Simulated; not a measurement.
Debugging energies of removing a hydrogen of C2H7Al2Cl, SMILES [CH3][Al]([AlH2])[CH2]Cl (Python API).

Script `bde_c2h7al2cl.py`:
```python
"""Cost of removing each kind of hydrogen from C2H7Al2Cl, fragments frozen."""

import dft as az


def single_point(molecule, charge=0, unpaired=0):
    calc = molecule.calculation().basis(gaussian="def2-SVPD").correlation("mp2")
    if charge:
        calc = calc.charge(charge)
    if unpaired:
        calc = calc.spin("collinear", total=unpaired)
    report = calc.run(nproc=4).report
    if report["published_state_doubts"]:
        print("  doubts:", report["published_state_doubts"])
    return report["free_energy_ev"]

GEOMETRY = """
C    -1.65410    0.23270    1.07400
Al   -0.01620   -0.02120    0.05390
Al    1.71430    1.73610    0.02350
C     0.33870   -1.70340   -0.95210
Cl    0.50240   -1.35460   -2.68960
H    -2.21690    1.19160    0.66170
H    -1.44270    0.43270    2.13990
H    -2.32180   -0.59120    0.94100
H     1.52680    3.11480    0.88050
H     3.10040    1.49780   -0.75640
H     1.15190   -2.23300   -0.53300
H    -0.60580   -2.35740   -0.80930
"""

def without(molecule, index):
    rest = az.Crystal.molecule()
    for i, site in enumerate(molecule.cartesian_sites):
        if i != index:
            rest = rest.atom(site.symbol, site.position_ang)
    return rest

c2h7al2cl = az.Crystal.molecule()
for line in GEOMETRY.strip().splitlines():
    symbol, *xyz = line.split()
    c2h7al2cl = c2h7al2cl.atom(symbol, [float(v) for v in xyz])

whole = single_point(c2h7al2cl, 0)
hydrogen = single_point(az.Crystal.molecule().atom("H", (0, 0, 0)), 0, 1)
print(f"E(molecule) = {whole:.5f} eV, E(H) = {hydrogen:.5f} eV")
for index in [7, 9, 11]:
    radical = single_point(without(c2h7al2cl, index), 0, 1)
    print(f"H{index}: homolysis {96.485332 * (radical + hydrogen - whole):.1f} kJ/mol")
    anion = single_point(without(c2h7al2cl, index), -1)
    print(f"H{index}: loss of a proton {96.485332 * (anion - whole):.1f} kJ/mol")
```

Output of `python bde_c2h7al2cl.py`:
```text
Traceback (most recent call last):
  File "bde_c2h7al2cl.py", line 44, in <module>
    whole = single_point(c2h7al2cl, 0)
  File "bde_c2h7al2cl.py", line 12, in single_point
    report = calc.run(nproc=4).report
             ~~~~~~~~^^^^^^^^^
TypeError: Calculation.run() got an unexpected keyword argument 'nproc'
```

Find the fault and give the corrected script.

The fault: run() has no such keyword. Mended:

```diff
--- before
+++ after
@@ -11,3 +11,3 @@
         calc = calc.spin("collinear", total=unpaired)
-    report = calc.run(nproc=4).report
+    report = calc.run().report
     if report["published_state_doubts"]:
```

After the fix:

```console
$ python bde_c2h7al2cl.py
E(molecule) = -27846.64266 eV, E(H) = -13.58606 eV
H7: homolysis 459.8 kJ/mol
H7: loss of a proton 1670.0 kJ/mol
H9: homolysis 330.7 kJ/mol
H9: loss of a proton 1614.4 kJ/mol
H11: homolysis 426.1 kJ/mol
H11: loss of a proton 1640.8 kJ/mol
```

What to keep in mind:
- Total energies depend on the basis set; only differences at equal settings carry meaning.
- The geometry is a force-field or estimated start, not a minimum of this method, and the basis set is short of its limit. All parts are taken at fixed geometry, without zero-point energy.
- Hardware and time: 2.4 min on 1 thread of Arm Neoverse V1 (shared host), peak memory 0.62 GiB.
